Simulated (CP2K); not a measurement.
# BNH2Cl2 (BCl2(NH2)) at PM6

What is the energy change on altering one bond length of BNH2Cl2 (BCl2(NH2)) at PM6? 

Program for the calculation: CP2K 2026.2.

1 further run of the same task is left out (it didn't finish).

## Step 1: The system as given

BNH2Cl2: 6 atoms, total charge 0, spin state singlet. As SMILES, `NB(Cl)Cl`. Geometry: relaxed at GFN2-xTB.

Bond lengths: B1–Cl2 1.734 Å, B1–Cl3 1.733 Å, B1–N4 1.386 Å, N4–H5 1.006 Å, N4–H6 1.006 Å. Angles: Cl2–B1–Cl3 120.4°, Cl2–B1–N4 119.7°, Cl3–B1–N4 119.8°, B1–N4–H5 123.3°, B1–N4–H6 123.0°, H5–N4–H6 113.7°.

## Step 2: The energy at PM6

molecule.xyz reads:

```xyz
6

B      0.292890     0.511460     0.004020
Cl     1.965580     0.537960     0.461330
Cl    -0.517930     1.975810    -0.445570
N     -0.398200    -0.689810    -0.003320
H     -1.366870    -0.767900    -0.264590
H      0.024530    -1.567520     0.248130
```

calc.inp reads:

```
&GLOBAL
    PROJECT_NAME calc
    RUN_TYPE ENERGY
    PRINT_LEVEL MEDIUM
&END GLOBAL
&FORCE_EVAL
    METHOD QS
    &DFT
        CHARGE 0
        MULTIPLICITY 1
        &QS
            METHOD PM6
            EPS_DEFAULT 1.0E-10
            &SE
                &COULOMB
                    CUTOFF [angstrom] 50
                    RC_RANGE [angstrom] 0
                &END COULOMB
                &EXCHANGE
                    CUTOFF [angstrom] 50
                    RC_RANGE [angstrom] 0
                &END EXCHANGE
            &END SE
        &END QS
        &POISSON
            PERIODIC NONE
            POISSON_SOLVER ANALYTIC
        &END POISSON
        &SCF
            SCF_GUESS ATOMIC
            EPS_SCF 1.0E-06
            MAX_SCF 30
            &OT ON
                MINIMIZER DIIS
                PRECONDITIONER FULL_ALL
            &END OT
            &OUTER_SCF
                EPS_SCF 1.0E-06
                MAX_SCF 10
            &END OUTER_SCF
        &END SCF
        &PRINT
            &MOMENTS
                PERIODIC F
                REFERENCE COM
                MAX_MOMENT 1
            &END MOMENTS
            &MO_CUBES
                NLUMO 1
                NHOMO -1
                WRITE_CUBE F
            &END MO_CUBES
            &HIRSHFELD OFF
            &END HIRSHFELD
        &END PRINT
    &END DFT
    &SUBSYS
        &CELL
            ABC [angstrom] 11.3 11.5 8.9
            PERIODIC NONE
        &END CELL
        &TOPOLOGY
            COORD_FILE_NAME molecule.xyz
            COORD_FILE_FORMAT XYZ
            &CENTER_COORDINATES
            &END CENTER_COORDINATES
        &END TOPOLOGY
    &END SUBSYS
&END FORCE_EVAL
```

Launch:

```console
OMP_NUM_THREADS=1 cp2k.psmp -i calc.inp > calc.out 2>&1
```

Log:

```text
CP2K| version string:                                       CP2K version 2026.2
[...]
 GLOBAL| Method name                                                        CP2K
[...]
 GLOBAL| Run type                                                         ENERGY
[...]
                             - Atoms:                                          6
[...]
                             - Spherical basis functions:                     28
[...]
 Number of electrons:                                                         24
[...]
     1 OT DIIS     0.15E+00    0.0     0.25738491       -25.7521905638 -2.58E+01
[...]
     5 OT DIIS     0.15E+00    0.0     0.00000099       -28.4640157111 -1.28E-09
  *** SCF run converged in     5 steps ***
  Core-core repulsion energy [eV]:                           1209.68771585535114
  Core Hamiltonian energy [eV]:                             -1229.58006644744114
  Two-electron integral energy [eV]:                        -1509.30581404403711
  Electronic energy [eV]:                                   -1984.23297346945969
  Total energy [eV]:                                         -774.54525761410855
  Atomic reference energy [eV]:                               770.61841169461275
  Heat of formation [kcal/mol]:                               -90.55522532970384
[...]
 SE_DIPOLE| Moment [Debye]          1.58160107       2.73850418       0.02557845
 SE_DIPOLE| Derivative [a.u.]       0.00000000       0.00000000       0.00000000
 *** WARNING in qs_scf_post_se.F:140 :: Printing of MO cube files not ***
 *** implemented for Semi-Empirical method.                           ***
 ENERGY| Total FORCE_EVAL ( QS ) energy [hartree]            -28.464015711111660
[...]
```

It took 0.46 s on 1 thread of Arm Neoverse V2, shared host.

## Step 3: The distorted shape at the same level

molecule.xyz reads:

```xyz
6

B      0.373978     0.365015     0.048982
Cl     2.046668     0.391515     0.506292
Cl    -0.517930     1.975810    -0.445570
N     -0.317112    -0.836255     0.041642
H     -1.285782    -0.914345    -0.219628
H      0.105618    -1.713965     0.293092
```

molecule.inp reads:

```
&GLOBAL
  PROJECT molecule
  RUN_TYPE ENERGY
  PRINT_LEVEL MEDIUM
&END GLOBAL

&FORCE_EVAL
  METHOD Quickstep
  &DFT
    CHARGE 0
    MULTIPLICITY 1
    &QS
      METHOD PM6
      EPS_DEFAULT 1.0E-10
      &SE
        &COULOMB
          CUTOFF [angstrom] 50
          RC_RANGE [angstrom] 0
        &END COULOMB
        &EXCHANGE
          CUTOFF [angstrom] 50
          RC_RANGE [angstrom] 0
        &END EXCHANGE
      &END SE
    &END QS
    &POISSON
      PERIODIC NONE
      POISSON_SOLVER ANALYTIC
    &END POISSON
    &SCF
      SCF_GUESS ATOMIC
      EPS_SCF 1.0E-06
      MAX_SCF 30
      &OT ON
        MINIMIZER DIIS
        PRECONDITIONER FULL_ALL
      &END OT
      &OUTER_SCF
        EPS_SCF 1.0E-06
        MAX_SCF 10
      &END OUTER_SCF
    &END SCF
    &PRINT
      &MOMENTS
        PERIODIC F
        REFERENCE COM
        MAX_MOMENT 1
      &END MOMENTS
      &MO_CUBES
        NLUMO 1
        NHOMO -1
        WRITE_CUBE F
      &END MO_CUBES
      &HIRSHFELD OFF
      &END HIRSHFELD
    &END PRINT
  &END DFT
  &SUBSYS
    &CELL
      ABC [angstrom] 11.3 11.7 9
      PERIODIC NONE
    &END CELL
    &TOPOLOGY
      COORD_FILE_NAME molecule.xyz
      COORD_FILE_FORMAT XYZ
      &CENTER_COORDINATES
      &END CENTER_COORDINATES
    &END TOPOLOGY
  &END SUBSYS
&END FORCE_EVAL
```

Launch:

```console
OMP_NUM_THREADS=1 cp2k.psmp -i molecule.inp > molecule.out 2>&1
```

Log:

```text
CP2K| version string:                                       CP2K version 2026.2
[...]
 GLOBAL| Method name                                                        CP2K
[...]
 GLOBAL| Run type                                                         ENERGY
[...]
                             - Atoms:                                          6
[...]
                             - Spherical basis functions:                     28
[...]
 Number of electrons:                                                         24
[...]
     1 OT DIIS     0.15E+00    0.0     0.25565702       -25.7561949465 -2.58E+01
[...]
     6 OT DIIS     0.15E+00    0.0     0.00000021       -28.4567272263 -9.19E-11
  *** SCF run converged in     6 steps ***
  Core-core repulsion energy [eV]:                           1182.04595472599362
  Core Hamiltonian energy [eV]:                             -1231.32108863191706
  Two-electron integral energy [eV]:                        -1450.14358790121082
  Electronic energy [eV]:                                   -1956.39288258252282
  Total energy [eV]:                                         -774.34692785652908
  Atomic reference energy [eV]:                               770.61841169461275
  Heat of formation [kcal/mol]:                               -85.98163210618657
[...]
 SE_DIPOLE| Moment [Debye]          1.03492631       3.65776822      -0.26700488
 SE_DIPOLE| Derivative [a.u.]       0.00000000       0.00000000       0.00000000
 *** WARNING in qs_scf_post_se.F:140 :: Printing of MO cube files not ***
 *** implemented for Semi-Empirical method.                           ***
 ENERGY| Total FORCE_EVAL ( QS ) energy [hartree]            -28.456727226313348
[...]
```

Wall time 0.5 s (1 thread of Arm Neoverse V2, shared host).

## Step 4: What came out

At PM6:

```
                                                          quantity           value
                                         first shape: total energy    -28.46402 Eh
                                        first shape: dipole moment          3.16 D
                                    first shape: heat of formation  -90.6 kcal/mol
                                     distorted shape: total energy    -28.45673 Eh
                                    distorted shape: dipole moment          3.81 D
                                distorted shape: heat of formation  -86.0 kcal/mol
energy change with the B1–Cl3 bond stretched from 1.733 to 1.906 Å        0.198 eV
```

What this shows: With the B1–Cl3 bond stretched from 1.733 to 1.906 Å the energy rises by 0.20 eV (4.6 kcal/mol). The first shape isn't relaxed at this level, so the change isn't measured from a minimum.
